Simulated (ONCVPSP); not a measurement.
**Pseudopotential generation for Ta: ONCV, PBE**

Do these settings give a usable potential? It is generated, then checked for transferability, scattering, ghosts and hardness.

The numbers are computed with ONCVPSP 4.0.1.1 (patched build) (PBE, scalar-relativistic, spin-unpolarised reference atom).

**1. Starting point**

Typed settings, in words:

```json
{
 "element": "tantalum (Ta, Z = 73)",
 "type": "optimised norm-conserving Vanderbilt (ONCV)",
 "frozen core": "[Kr] 4d10 4f14",
 "valence charge": "13",
 "reference configuration": "5s2 5p6 5d3.5 6s1.5",
 "partial waves": "5s+6s: rc 2.00 bohr, ncon 4, nbas 9, qcut 7.5 1/bohr, 2 projectors; 5p: rc 1.35 bohr, ncon 4, nbas 8, qcut 5 1/bohr, 2 projectors, debl 2 Ha; 5d: rc 2.60 bohr, ncon 4, nbas 9, qcut 5.8 1/bohr, 3 projectors, debl 3.3 Ha",
 "local potential": "polynomial inside 0.90 bohr (lpopt 5, dvloc0 -1 Ha)",
 "core correction": "not asked for"
}
```

An earlier all-electron run gives the scale for the radii.

All-electron outer shells of the reference configuration (PBE, scalar-relativistic, ld1.x):

```json
{"shell": "5s", "level (eV)": "-72.11", "outermost node (bohr)": "0.54", "outermost maximum (bohr)": "0.98"}
{"shell": "5p", "level (eV)": "-38.57", "outermost node (bohr)": "0.58", "outermost maximum (bohr)": "1.13"}
{"shell": "4f", "level (eV)": "-23.80", "outermost node (bohr)": "–", "outermost maximum (bohr)": "0.44"}
{"shell": "6s", "level (eV)": "-5.18", "outermost node (bohr)": "1.32", "outermost maximum (bohr)": "2.78"}
{"shell": "5d", "level (eV)": "-3.08", "outermost node (bohr)": "0.65", "outermost maximum (bohr)": "1.60"}
{"shell": "6p", "level (eV)": "-1.29", "outermost node (bohr)": "1.60", "outermost maximum (bohr)": "3.99"}
```

**2. Generating the potential**

Ta.dat reads:

```
# ATOM AND REFERENCE CONFIGURATION
# atsym  z   nc   nv     iexc    psfile
  Ta 73.00   10    4        4      upf
#
#   n    l    f
    1    0    2.00
    2    0    2.00
    2    1    6.00
    3    0    2.00
    3    1    6.00
    3    2   10.00
    4    0    2.00
    4    1    6.00
    4    2   10.00
    4    3   14.00
    5    0    2.00
    5    1    6.00
    5    2    3.50
    6    0    1.50
#
# PSEUDOPOTENTIAL AND OPTIMIZATION
# lmax
    2
#
#   l,   rc,      ep,       ncon, nbas, qcut
    0    2.00    0.00    4    9    7.50
    1    1.35    0.00    4    8    5.00
    2    2.60    0.00    4    9    5.80
#
# LOCAL POTENTIAL
# lloc, lpopt,  rc(5),   dvloc0
    4    5    0.90   -1.00
#
# VANDERBILT-KLEINMAN-BYLANDER PROJECTORs
# l, nproj, debl
    0    2    1.90
    1    2    2.00
    2    3    3.30
#
# MODEL CORE CHARGE
# icmod, fcfact, rcfact
    0    0.00    0.00
#
# LOG DERIVATIVE ANALYSIS
# epsh1, epsh2, depsh
   -4.00    5.00    0.02
#
# OUTPUT GRID
# rlmax, drl
    6.00    0.01
#
# TEST CONFIGURATIONS
# ncnf
    4
# nvcnf
#   n    l    f
    4
    5    0    2.00
    5    1    6.00
    5    2    3.00
    6    0    2.00
#
    4
    5    0    2.00
    5    1    6.00
    5    2    3.00
    6    0    1.00
#
    4
    5    0    2.00
    5    1    6.00
    5    2    3.00
    6    0    0.00
#
    5
    5    0    2.00
    5    1    6.00
    5    2    2.00
    6    0    2.00
    6    1    1.00
#
```

The run is started by

```console
oncvpsp.x < Ta.dat > Ta.out
```

What the program wrote to Ta.out (without the consistency checks and plot data):

```text
ONCVPSP  (Optimized Norm-Conservinng Vanderbilt PSeudopotential)
scalar-relativistic version 4.0.1.1, modified

#   n    l    f        energy (Ha)
    1    0    2.00    -2.4758488E+03
    2    0    2.00    -4.2534422E+02
    2    1    6.00    -3.7270502E+02
    3    0    2.00    -9.7414122E+01
    3    1    6.00    -8.1760301E+01
    3    2   10.00    -6.3507401E+01
    4    0    2.00    -1.9835064E+01
    4    1    6.00    -1.4701020E+01
    4    2   10.00    -8.1322819E+00
    4    3   14.00    -8.7467469E-01
    5    0    2.00    -2.6498513E+00
    5    1    6.00    -1.4174330E+00
    5    2    3.50    -1.1320025E-01
    6    0    1.50    -1.9052702E-01

Reference configufation results
  iterations    28
  all-electron total energy (Ha)   -1.56045228D+04

Begin loop to  construct optimized pseudo wave functions
and semi-local pseudopoentials for all angular momenta

Calculating optimized projector #   1

 for l=   0

    Fraction of norm inside rc  0.979979
    Optimizing pswf for qcut=   7.51 a_B^-1,  ecut=  28.17 Ha
    Residual kinetic energy error=  1.92D-08 Ha

    Energy error per electron        Cutoff
         Ha          eV             Ha
         0.01000     0.27211       11.49
         0.00100     0.02721       16.18
         0.00010     0.00272       19.70
         0.00001     0.00027       22.47

Calculating optimized projector #   2

 for l=   0

    Fraction of norm inside rc  0.098069
    Optimizing pswf for qcut=   7.51 a_B^-1,  ecut=  28.17 Ha
    Residual kinetic energy error=  5.47D-08 Ha

    Energy error per electron        Cutoff
         Ha          eV             Ha
         0.01000     0.27211        8.25
         0.00100     0.02721       15.13
         0.00010     0.00272       19.32
         0.00001     0.00027       22.60

   Wellstate for l =  1  n =  6
     eigenvalue =   0.5826
     asymptotic potential =   1.0826
     half-point radius =  2.8780

Calculating optimized projector #   1

 for l=   1

    Fraction of norm inside rc  0.602380
    Optimizing pswf for qcut=   5.00 a_B^-1,  ecut=  12.48 Ha
    Residual kinetic energy error=  1.35D-02 Ha

    Energy error per electron        Cutoff
         Ha          eV             Ha
         0.01000     0.27211       15.51
         0.00100     0.02721       96.32
         0.00010     0.00272      115.39
         0.00001     0.00027      154.63

Calculating optimized projector #   2

 for l=   1

    Fraction of norm inside rc  0.102608
    Optimizing pswf for qcut=   5.00 a_B^-1,  ecut=  12.48 Ha
    Residual kinetic energy error=  5.56D-03 Ha

    Energy error per electron        Cutoff
         Ha          eV             Ha
         0.01000     0.27211        7.87
         0.00100     0.02721       31.28
         0.00010     0.00272       94.05
         0.00001     0.00027      149.23

   Wellstate for l =  2  n =  8
     eigenvalue =   3.1868
     asymptotic potential =   3.6868
     half-point radius =  4.4195

   Wellstate for l =  2  n = 10
     eigenvalue =   6.4868
     asymptotic potential =   6.9868
     half-point radius =  4.5584

Calculating optimized projector #   1

 for l=   2

    Fraction of norm inside rc  0.683073
    Optimizing pswf for qcut=   5.80 a_B^-1,  ecut=  16.82 Ha
    Residual kinetic energy error=  4.77D-07 Ha

    Energy error per electron        Cutoff
         Ha          eV             Ha
         0.01000     0.27211        8.49
         0.00100     0.02721       11.09
         0.00010     0.00272       13.16
         0.00001     0.00027       14.88

Calculating optimized projector #   2

 for l=   2

    Fraction of norm inside rc  0.197309
    Optimizing pswf for qcut=   5.80 a_B^-1,  ecut=  16.82 Ha
    Residual kinetic energy error=  1.72D-05 Ha

    Energy error per electron        Cutoff
         Ha          eV             Ha
         0.01000     0.27211       11.32
         0.00100     0.02721       13.82
         0.00010     0.00272       15.85
         0.00001     0.00027       17.83

Calculating optimized projector #   3

 for l=   2

    Fraction of norm inside rc  0.128678
    Optimizing pswf for qcut=   5.80 a_B^-1,  ecut=  16.82 Ha
    Residual kinetic energy error=  1.21D-03 Ha

    Energy error per electron        Cutoff
         Ha          eV             Ha
         0.01000     0.27211       13.32
         0.00100     0.02721       17.11
         0.00010     0.00272       32.93
         0.00001     0.00027       67.17

Construct Vanderbilt / Kleinmman-Bylander projectors

B matrix Hermiticity error, ll=   0
   1   2    2.9404E-04

  Orthonormal projector coefficients  1.9342E+01  1.6584E+00

B matrix Hermiticity error, ll=   1
   1   2    3.2676E-04

  Orthonormal projector coefficients  1.8448E+01  4.9617E+00

B matrix Hermiticity error, ll=   2
   1   2    1.7583E-04
   1   3    3.3450E-04
   2   3   -2.0923E-04

  Orthonormal projector coefficients  3.8475E+01  3.7680E+00 -2.3427E-01

Pseudoatom total energy  -57.996124

Diagnostic tests using Vanderbilt-Kleinman-Bylander pseudopotentials
  1 or more projectors used as specified by nproj input data

   l    rcore       rmatch      e in        delta e   norm test  slope test

   0   2.0035426   2.0643745  -2.6498513   0.0000040   1.0002446   1.0002276
   0   2.0035426   2.0643745  -0.1905270   0.0000016   1.0000249   1.0000185

   1   1.3580940   1.3993287  -1.4174330  -0.0000186   1.0001433   1.0001727
   1   1.3580940   1.3993287   0.5825670  -0.0000029   1.0004437   1.0004437

   2   2.6068121   2.6859606  -0.1132002   0.0000002   1.0000498   1.0000549
   2   2.6068121   2.6859606   3.1867997   0.0000074   1.0001127   1.0001127
   2   2.6068121   2.6859606   6.4867997   0.0001565   1.0003486   1.0003486

 Testing for bound ghosts
   n   l    E NL Schr. Eq   E Basis Diag.   E Cutoff

       0                       -5.511036     87.63  WARNING - GHOST(-)
   1   0       -2.649847       -2.649845     87.63
   2   0       -0.190525       -0.168103     87.63

   2   1       -1.417452       -1.416785    163.83

   3   2       -0.113200       -0.112137     81.56

 Testing for highly-localized positive-energy ghosts
       l    <radius>/rc     E Basis Diag.   E Cutoff

       1        0.453324        6.428001    163.83  WARNING - GHOST(+)

       2        0.402323       42.211514     81.56  WARNING - GHOST(+)

Test configuration 0

   n   l     f        eae           eps        diff
   1   0  2.0000-2475.84878754
   2   0  2.0000 -425.34421969
   2   1  6.0000 -372.70501886
   3   0  2.0000  -97.41412173
   3   1  6.0000  -81.76030083
   3   2 10.0000  -63.50740053
   4   0  2.0000  -19.83506377
   4   1  6.0000  -14.70101951
   4   2 10.0000   -8.13228193
   4   3 14.0000   -0.87467469
   5   0  2.0000   -2.64985132   -2.64984735    3.97D-06
   5   1  6.0000   -1.41743301   -1.41745165   -1.86D-05
   5   2  3.5000   -0.11320025   -0.11320009    1.62D-07
   6   0  1.5000   -0.19052702   -0.19052540    1.62D-06

    Total energies and differences
      AE_ref= -1.56045228D+04  AE_tst= -1.56045228D+04  dif=  0.00D+00
      PS_ref= -5.79961245D+01  PS_tst= -5.79961245D+01  dif= -4.97D-14
      PSP excitation error=  4.97D-14

Test configuration 1

   n   l     f        eae           eps        diff
   1   0  2.0000-2475.88045401
   2   0  2.0000 -425.37754144
   2   1  6.0000 -372.73829328
   3   0  2.0000  -97.44699169
   3   1  6.0000  -81.79317025
   3   2 10.0000  -63.54042099
   4   0  2.0000  -19.86799041
   4   1  6.0000  -14.73402809
   4   2 10.0000   -8.16546463
   4   3 14.0000   -0.90786717
   5   0  2.0000   -2.68280139   -2.68242136    3.80D-04
   5   1  6.0000   -1.44789044   -1.44790916   -1.87D-05
   5   2  3.0000   -0.13196212   -0.13194442    1.77D-05
   6   0  2.0000   -0.20000968   -0.20005397   -4.43D-05

    Total energies and differences
      AE_ref= -1.56045228D+04  AE_tst= -1.56045591D+04  dif= -3.63D-02
      PS_ref= -5.79961245D+01  PS_tst= -5.80325401D+01  dif= -3.64D-02
      PSP excitation error=  8.84D-05

Test configuration 2

   n   l     f        eae           eps        diff
   1   0  2.0000-2476.14704793
   2   0  2.0000 -425.64233993
   2   1  6.0000 -373.00315223
   3   0  2.0000  -97.71189400
   3   1  6.0000  -82.05807631
   3   2 10.0000  -63.80521892
   4   0  2.0000  -20.13295369
   4   1  6.0000  -14.99895064
   4   2 10.0000   -8.43025950
   4   3 14.0000   -1.17255225
   5   0  2.0000   -2.94752401   -2.94830573   -7.82D-04
   5   1  6.0000   -1.71333955   -1.71387428   -5.35D-04
   5   2  3.0000   -0.38537274   -0.38535305    1.97D-05
   6   0  1.0000   -0.42703163   -0.42692847    1.03D-04

    Total energies and differences
      AE_ref= -1.56045228D+04  AE_tst= -1.56042480D+04  dif=  2.75D-01
      PS_ref= -5.79961245D+01  PS_tst= -5.77212533D+01  dif=  2.75D-01
      PSP excitation error= -1.37D-05

Test configuration 3

   n   l     f        eae           eps        diff
   1   0  2.0000-2476.45735862
   2   0  2.0000 -425.95023915
   2   1  6.0000 -373.31114770
   3   0  2.0000  -98.01950689
   3   1  6.0000  -82.36569763
   3   2 10.0000  -64.11275572
   4   0  2.0000  -20.44065925
   4   1  6.0000  -15.30663254
   4   2 10.0000   -8.73780818
   4   3 14.0000   -1.47981005
   5   0  2.0000   -3.25430359   -3.25705056   -2.75D-03
   5   1  6.0000   -2.01955083   -2.02100760   -1.46D-03
   5   2  3.0000   -0.67295661   -0.67275527    2.01D-04

    Total energies and differences
      AE_ref= -1.56045228D+04  AE_tst= -1.56036977D+04  dif=  8.25D-01
      PS_ref= -5.79961245D+01  PS_tst= -5.71711774D+01  dif=  8.25D-01
      PSP excitation error=  1.36D-04

Test configuration 4

   n   l     f        eae           eps        diff
   1   0  2.0000-2476.01520464
   2   0  2.0000 -425.51541579
   2   1  6.0000 -372.87605602
   3   0  2.0000  -97.58357377
   3   1  6.0000  -81.92974949
   3   2 10.0000  -63.67736385
   4   0  2.0000  -20.00470450
   4   1  6.0000  -14.87091612
   4   2 10.0000   -8.30269162
   4   3 14.0000   -1.04488195
   5   0  2.0000   -2.81861024   -2.81842326    1.87D-04
   5   1  6.0000   -1.57719725   -1.57765484   -4.58D-04
   5   2  2.0000   -0.22636787   -0.22605740    3.10D-04
   6   0  2.0000   -0.25779321   -0.25783357   -4.04D-05
   6   1  1.0000   -0.08626110   -0.08635879   -9.77D-05

    Total energies and differences
      AE_ref= -1.56045228D+04  AE_tst= -1.56044494D+04  dif=  7.34D-02
      PS_ref= -5.79961245D+01  PS_tst= -5.79231030D+01  dif=  7.30D-02
      PSP excitation error=  3.85D-04
```

It took 7.9 s on 1 thread of Neoverse-N1, shared host.

Partial waves on a coarse radial grid (AE all-electron, PS pseudo):

| r (bohr) | 5d AE | 5d PS | 5p AE | 5p PS |
| --- | --- | --- | --- | --- |
| 0.130 | 0.1861 | 0.0021 | 0.3218 | 0.0328 |
| 0.260 | -0.1214 | 0.0164 | -0.1547 | 0.1169 |
| 0.390 | -0.2919 | 0.0518 | -0.5220 | 0.2403 |
| 0.520 | -0.1989 | 0.1122 | -0.2347 | 0.4016 |
| 0.650 | 0.0012 | 0.1955 | 0.2450 | 0.5727 |
| 0.780 | 0.2062 | 0.2947 | 0.6429 | 0.7217 |
| 0.910 | 0.3770 | 0.3995 | 0.8898 | 0.8542 |
| 1.040 | 0.5047 | 0.4987 | 1.0012 | 0.9645 |
| 1.170 | 0.5927 | 0.5826 | 1.0145 | 1.0060 |
| 1.300 | 0.6480 | 0.6450 | 0.9656 | 0.9653 |
| 1.430 | 0.6779 | 0.6840 | 0.8823 | 0.8821 |
| 1.560 | 0.6890 | 0.7009 | 0.7838 | 0.7836 |
| 1.690 | 0.6866 | 0.6998 | 0.6824 | 0.6823 |
| 1.820 | 0.6748 | 0.6859 | 0.5854 | 0.5853 |
| 1.950 | 0.6567 | 0.6640 | 0.4967 | 0.4966 |
| 2.080 | 0.6345 | 0.6383 | 0.4178 | 0.4177 |
| 2.210 | 0.6098 | 0.6112 | 0.3492 | 0.3491 |
| 2.340 | 0.5837 | 0.5840 | 0.2903 | 0.2903 |
| 2.470 | 0.5570 | 0.5570 | 0.2404 | 0.2403 |
| 2.600 | 0.5304 | 0.5303 | 0.1984 | 0.1983 |
| 2.730 | 0.5040 | 0.5040 | 0.1633 | 0.1632 |
| 2.860 | 0.4782 | 0.4782 | 0.1340 | 0.1340 |
| 2.990 | 0.4531 | 0.4530 | 0.1098 | 0.1098 |
| 3.120 | 0.4288 | 0.4287 | 0.0898 | 0.0898 |
| 3.250 | 0.4053 | 0.4053 | 0.0733 | 0.0733 |
| 3.380 | 0.3828 | 0.3828 | 0.0598 | 0.0598 |

**3. Transferability, from the output's test configurations**

Excitation and ionisation energies from 5s2 5p6 5d3.5 6s1.5, with the error of the potential.

```csv
valence configuration,charge,ΔE all-electron (eV),error AE − PS (meV)
5s2 5p6 5d3 6s2,0,-0.989,+2.4
5s2 5p6 5d3 6s1,+1,7.479,-0.4
5s2 5p6 5d3 6s0,+2,22.452,+3.7
5s2 5p6 5d2 6s2 6p1,0,1.997,+10
```

**4. Scattering by logarithmic derivatives**

Taken from the files of the generation run. The phase is arctan(r·R′/R) of the radial function R, unwrapped, with energies in Ha. A pole is an energy at which the radial function vanishes at the test radius. The pseudo phase is shifted by a multiple of π to meet the all-electron one at the reference energy. Levels narrower than the energy grid can be missing from the poles. The last column is the largest difference on the grid between −0.5 and +0.5 Ha.

```tsv
channel	radius (bohr)	reference (Ha)	poles AE	poles PS	window around the reference with phases within 0.05 rad (Ha)	largest difference near zero (rad)
s	2.03	-0.19	-2.50, 3.70	-2.50, 3.67	the whole range	0.000
p	1.37	-1.42	1.56	1.55	the whole range	0.000
d	2.64	-0.11	0.24, 3.46	0.25, 3.46	the whole range	0.001
```

Phases (rad) along the scan:

| E (Ha) | d AE | d PS | p AE | p PS |
| --- | --- | --- | --- | --- |
| -3.98 | 1.414 | 1.414 | 0.856 | 0.855 |
| -3.50 | 1.401 | 1.401 | 0.641 | 0.640 |
| -3.02 | 1.385 | 1.385 | 0.276 | 0.276 |
| -2.54 | 1.364 | 1.364 | -0.247 | -0.247 |
| -2.06 | 1.334 | 1.334 | -0.727 | -0.727 |
| -1.58 | 1.286 | 1.286 | -1.032 | -1.032 |
| -1.10 | 1.192 | 1.193 | -1.214 | -1.214 |
| -0.62 | 0.886 | 0.887 | -1.329 | -1.329 |
| -0.14 | -1.037 | -1.037 | -1.409 | -1.409 |
| 0.34 | -1.629 | -1.629 | -1.468 | -1.468 |
| 0.82 | -1.905 | -1.903 | -1.514 | -1.514 |
| 1.30 | -2.784 | -2.774 | -1.552 | -1.552 |
| 1.78 | -4.225 | -4.223 | -1.586 | -1.586 |
| 2.26 | -4.514 | -4.514 | -1.617 | -1.617 |
| 2.74 | -4.622 | -4.622 | -1.646 | -1.647 |
| 3.22 | -4.686 | -4.686 | -1.676 | -1.677 |
| 3.70 | -4.737 | -4.737 | -1.707 | -1.710 |
| 4.18 | -4.791 | -4.791 | -1.742 | -1.748 |
| 4.66 | -4.869 | -4.868 | -1.782 | -1.796 |

**5. Convergence and ghost test**

Read off the output, the cutoffs (Ha) at which the residual kinetic energy of the hardest occupied pseudo-wave falls to 1 and 0.1 mHa per electron: 96 Ha and 115 Ha.

The program's own ghost test: GHOST(-) flagged for s at -150.0 eV; GHOST(+) flagged for p at 174.9 eV, d at 1148.6 eV.

Cutoff (Ha) at which the first wave of each channel reaches a given error (Ha per electron):

| error | s | p | d |
| --- | --- | --- | --- |
| 1.0e-02 | 11.5 | 15.5 | 8.5 |
| 3.2e-03 | 14.1 | 55.8 | 9.9 |
| 1.0e-03 | 16.2 | 96.3 | 11.1 |
| 3.2e-04 | 18.1 | 107.1 | 12.3 |
| 1.0e-04 | 19.7 | 115.4 | 13.2 |
| 3.2e-05 | 21.3 | 126.2 | 14.0 |
| 1.0e-05 | 22.5 | 154.6 | 14.9 |

**6. What came out**

| quantity | value |
| --- | --- |
| cutoffs for 1 and 0.1 mHa per electron, occupied waves | 96 Ha and 115 Ha |
| bound ghosts | s at -149.96 eV |
| GHOST(+) flags | p at 175 eV, d at 1149 eV |
| largest test error (AE − PS) | +10 meV, for 5s2 5p6 5d2 6s2 6p1 |
| largest phase difference near zero energy, channels read | 0.001 rad |

**Reading.** It has a bound ghost (s), a state that the atom doesn't have, and that rules the file out. By total energies transferability is good: the largest error is 10 meV on 2.0 eV, for 5s2 5p6 5d2 6s2 6p1. Atomic tests can pass in spite of a ghost, since they solve only for the levels asked. It counts as very hard, with 96 Ha needed at the looser tolerance. The 5p wave sets it; 5s needs 16 Ha. Near zero energy the phases of the channels with partial waves agree within 0.001 rad. The program also flags highly localised states, GHOST(+) (p, d). Note that the frozen 4f shell (-24 eV) lies no deeper than the valence 5s shell (-72 eV).
